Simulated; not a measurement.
# Ru: structure types compared

Aim: relax 2 candidate structures of Ru by the same steps and rank them by energy.

Program: an electronic-structure code. Level of theory: DFT r2SCAN, scalar-relativistic, plane waves, PAW. These are calculated values, not measurements.

**1. The structure to begin with**

The structure is cubic, space group Fd-3m (No. 227). The conventional cell has a = 4.985 Å, b = 4.985 Å, c = 4.985 Å, α = 90.00°, β = 90.00°, γ = 90.00°. Ru (site symmetry -43m) has 4 Ru at 2.16 Å as nearest neighbours.

As a file:

```cif
data_structure
_symmetry_space_group_name_H-M 'P 1'
_symmetry_Int_Tables_number 1
_cell_length_a 3.5247
_cell_length_b 3.5247
_cell_length_c 3.5247
_cell_angle_alpha 60.000
_cell_angle_beta 60.000
_cell_angle_gamma 60.000
_cell_volume 30.96
loop_
_atom_site_label
_atom_site_type_symbol
_atom_site_fract_x
_atom_site_fract_y
_atom_site_fract_z
_atom_site_occupancy
Ru1 Ru 0.50000 0.50000 0.50000 1
Ru2 Ru 0.75000 0.75000 0.75000 1
```

This is candidate A: diamond type (Fd-3m, No. 227).

**2. Probe: one point at the start (candidate A)**

Contents of input.yaml:

```yaml
crystal:
  lattice:
    - [0.0, 2.4923280394, 2.4923280394]
    - [2.4923280394, 0.0, 2.4923280394]
    - [2.4923280394, 2.4923280394, 0.0]
  atoms:
    - { symbol: Ru, position: [0.5, 0.5, 0.5] }
    - { symbol: Ru, position: [0.75, 0.75, 0.75] }
basis:
  ecutwfc: 500
kpoints:
  mp_grid: { grid: [6, 6, 6] }
hamiltonian:
  xc: r2scan
scf:
  occupations: { method: gaussian, width: 0.1 }
  lower_state_search: "off"
output:
  forces: true
  stress: true
  eigenvalues: true
```

The program printed, shortened:

```text
[...]
SCF converged after 7 iterations
Free energy (F): -11777.394579 eV
[...]
E sigma→0 (E₀):  -11777.390761 eV
Entropy (-TS):   -0.007637 eV (-3.818 meV/atom)
Fermi energy:    20.176188 eV
[...]
--- Forces (eV/Å), atoms counted from 1 ---
  atom   1  Ru     0.00000000     0.00000000     0.00000000
  atom   2  Ru     0.00000000    -0.00000000     0.00000000
[...]
--- Stress (GPa, compression-positive) ---
       77.884742       0.000000       0.000000
        0.000000      77.884742       0.000000
        0.000000       0.000000      77.884742
  P = ⅓ Tr σ = 77.8847 GPa (778.847 kbar)
--- Band table (eV; the first three rows and the last of 16) ---
  k-point 0: bands = ["-55.7029", "-54.3416", "-25.3601", "-25.3601", "-25.3601", "-23.4934", "-23.4934", "-23.4934", "13.2312", "14.4447", "14.4447", "15.7883", "15.7883", "15.7883", "19.6534", "19.6534", "19.6534", "23.1286", "23.1286", "34.3201"]
[...]
```

Run time: 3.1 s. Hardware: 1 thread of an x86-64 CPU, shared host; peak memory 0.41 GiB.

The probe gives pressure 77.9 GPa, largest force 0.00 eV/Å, gap on this mesh none (metal). Stress or forces are large, so a loose relaxation on a coarse mesh comes first.

(Continued in part 2 of 4.)
